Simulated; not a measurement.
# Si5N: one candidate of a structure search, part 2 of 2

Aim: relax a trial structure of Si5N and see where it ends.

DFT PBE, scalar-relativistic, plane waves, PAW. Earlier steps stand in the parts before.

## (5) Final relaxation

The end of the coarse run is made exact in the group found at a tolerance of 0.06 Å and reduced to its primitive cell. 

File input.yaml:

```yaml
crystal:
  lattice:
    - [0.0, 3.4933319144, 3.4933319144]
    - [3.4933319144, 0.0, 3.4933319144]
    - [3.4933319144, 3.4933319144, 0.0]
  atoms:
    - { symbol: Si, position: [0.1243124872, 0.6270625384, 0.1243124872] }
    - { symbol: Si, position: [0.1243124872, 0.1243124872, 0.1243124872] }
    - { symbol: Si, position: [0.6270625384, 0.1243124872, 0.1243124872] }
    - { symbol: Si, position: [0.1243124872, 0.1243124872, 0.6270625384] }
    - { symbol: Si, position: [0.5, 0.5, 0.5] }
    - { symbol: "N", position: [0.75, 0.75, 0.75] }
basis:
  ecutwfc: 420
kpoints:
  mp_grid: { grid: [10, 10, 10] }
hamiltonian:
  xc: pbe
scf:
  occupations: { method: gaussian, width: 0.1 }
output:
  forces: true
  stress: true
  eigenvalues: true
  write_density: true
  write_potential: true
  elf: true
  volumetric_format: npy
relax:
  adjacent_minimum: "off"
  f_tol: 0.01
  max_steps: 80
  cell: { stress_tol: 0.05 }
```

Run with:

```bash
$ dft run input.yaml --threads 1 --pin off --max-ram 2560MiB --backend cpu --events-out ev --progress --plain --runs-dir out
```

Log, cut to the lines that bear on the results:

```text
Warning: RAYON_NUM_THREADS=1 ignored (pool sized by the plan → 1); use --threads N
[...]
Pseudopotentials: kind: paw
Pseudopotential: Si, paw, valence charge 4, recommended cutoff 420 eV (normal), Si.paw
Pseudopotential: N, paw, valence charge 5, recommended cutoff 420 eV (normal), N.paw
Functional definition: PBE
[...]
Crystal: 6 atoms, lattice volume = 85.261 Å³
Basis set: ecut = 420 eV, 1687 PW (Γ), exchange–correlation on 72×72×72 points (8 copies of the dense FFT grid, shifted against one another)
Bands: 19, of which v1, the nominal top of the filled ones, is band 13 counted from 1 (12 counted from 0)
Symmetry: 24 space group operations
Space group: F-43m (ITA 216), of the structure as read, at distance tolerance 4.4e-5 Å
k-points: 47 of 1000 (time reversal used)
[...]
--- Relaxed structure (3 steps of the walk, 3 accepted, 1 SCFs on fresh bases) ---
  F+E_penalty+E_count = -3555.75350254 eV   max|allowed force component| = 2.109e-4 eV/Å   (the final SCF, on the basis selected at the relaxed cell)
  cell:  # Å, volume = 85.5768 Å³
    - [4.076297626316473e-34, 3.4976425614633344, 3.4976425614633344]
    - [3.4976425614633344, 3.210084380724221e-33, 3.4976425614633344]
    - [3.4976425614633344, 3.4976425614633344, 6.623983642764266e-34]
  atoms:
    - { symbol: Si, position: [0.12430273284465049, 0.6270918014660485, 0.12430273284465049] }
    - { symbol: Si, position: [0.12430273284465047, 0.12430273284465047, 0.12430273284465047] }
    - { symbol: Si, position: [0.6270918014660485, 0.12430273284465049, 0.12430273284465049] }
    - { symbol: Si, position: [0.12430273284465047, 0.12430273284465047, 0.6270918014660486] }
    - { symbol: Si, position: [0.49999999999999994, 0.49999999999999994, 0.49999999999999994] }
    - { symbol: N, position: [0.7499999999999999, 0.7499999999999999, 0.7499999999999999] }
```

It took 39 s on 1 thread of Intel Xeon at 2.70GHz, shared host; peak memory 0.39 GiB.

Step by step:

```
step  E - E(step 1) (eV/cell)  largest force component (eV/Å)  pressure (GPa)  volume (Å³)
   1                   0.0000                          0.0020            0.35        85.26
   2                  -0.0001                          0.0003            0.10        85.48
   3                  -0.0001                          0.0002            0.00        85.58
   4                  -0.0003                          0.0002            0.01        85.58
```

Step 1 is the start. Step 4 repeats the geometry before it on a plane-wave basis chosen anew for that cell, so its energy need not be comparable with the rows above.

Lengths and angles in the start's conventional setting:

|  | before | after | change |
| --- | --- | --- | --- |
| a (Å) | 6.987 | 6.995 | +0.1 % |
| b (Å) | 6.987 | 6.995 | +0.1 % |
| c (Å) | 6.987 | 6.995 | +0.1 % |
| volume (Å³/atom) | 14.21 | 14.26 | +0.4 % |
| shortest distance (Å) | 2.457 | 2.459 | +0.1 % |
| space group (0.01 Å) | F-43m | F-43m | same |

The run keeps the 24 symmetry operations of the start, so it could not have lowered the symmetry.

Axes a, b and c in the maps are those of this run's conventional cell (a, b, c = 6.995, 6.995, 6.995 Å).

Density in a lattice plane of the grid's cell (edges 7.00 and 7.00 Å, at 0.124 of the third edge), which holds Si.

Ten even steps from '0' (0.10 e/Å³) to '9' (0.52 e/Å³):
```
786455432245542100012345
661015642233321000001124
551026743222110012221113
455567754432100025753102
245677777654210137973101
123445776555420135752000
122234762015531112221001
333224651016642110000012
554223455468754321000124
554211235677777653211245
542100012345786455432245
321000001124661015642233
110012221113551026743222
100025753102455567754432
210137973101245677777654
420135752000123445776555
531112221001122234762015
642110000012333224651016
754321000124554223455468
777653211245554211235677
```
Columns run along the first of these edges and rows up along the second, over one cell in 24 and 20 even steps from the bottom left corner. Atoms in the plane (fractional): Si at (0.38, 0.62), Si at (0.88, 0.12), Si at (0.12, 0.88), Si at (0.62, 0.38).

ELF in the same plane.

Ten even steps from ' ' (0.13) to '@' (0.74):
```
@@@@**==++##%%++--++%%@@@@%%**--..  ..::==++**##
%%**--++--**%%**====++####++--..          ..--**
%%++--++--**@@##========--::    ..----::..  ..++
####++++**%%@@##****++==::    ..==**##**--    --
==##%%%%@@@@%%@@@@%%%%##==..  ..++%%@@%%++..  ..
::==++****##@@%%**++++####--    --**##**==..    
--========##@@**--++--++%%++..  ..::----..    ::
####++====**%%**--++--**%%**--..          ..--++
@@@@%%++--++%%##++==**@@@@##**++==::..  ..--**%%
@@@@%%++::::==##%%%%@@@@@@@@@@%%%%##==::::++%%@@
@@%%**--..  ..::==++**##@@@@**==++##%%++--++%%@@
##++--..          ..--**%%**--++--**%%**====++##
--::    ..----::..  ..++%%++--++--**@@##========
::    ..==**##**--    --####++++**%%@@##****++==
==..  ..++%%@@%%++..  ..==##%%%%@@@@%%@@@@%%%%##
##--    --**##**==..    ::==++****##@@%%**++++##
%%++..  ..::----..    ::--========##@@**--++--++
%%**--..          ..--++####++====**%%**--++--**
@@##**++==::..  ..--**%%@@@@%%++--++%%##++==**@@
@@@@@@%%%%##==::::++%%@@@@@@%%++::::==##%%%%@@@@
```
Columns run along the first of these edges and rows up along the second, over one cell in 24 and 20 even steps from the bottom left corner. Atoms in the plane (fractional): Si at (0.38, 0.62), Si at (0.88, 0.12), Si at (0.12, 0.88), Si at (0.62, 0.38).

Both are smooth fields of the valence electrons: close to the nuclei they are not physical.

The highest ELF values outside the cores: 0.83 in the shell around N, 0.6 Å from N; 0.78 on the Si–Si line, 1.0 Å from Si; 0.77 in the shell around Si, 0.8 Å from Si.

## (6) Outcome

What follows sums up all 2 parts. Changes of volume or cell count from the first structure of part 1.

| quantity | value |
| --- | --- |
| symmetry at the end (tolerance 0.05 Å) | space group F-43m (No. 216) |
| conventional cell | a = 6.995 Å, b = 6.995 Å, c = 6.995 Å, α = 90.00°, β = 90.00°, γ = 90.00° |
| volume | 14.26 Å³/atom |
| energy over the elements (uncorrected; H, N, O, F and Cl as molecules) | +1.22 eV/atom |
| gap on the mesh | none (metal) |

The space group F-43m (No. 216) is kept, and the volume per atom shrinks by 7.8 % from the first guess. The formation energy is positive, so the separate elements lie lower. No finished test with a distortion of lower symmetry is shown, so the end may be a saddle point. Some metallic runs here have no spin polarisation while others do; where cell and settings agree, the difference is what magnetism gains. Other magnetic orders were not searched.
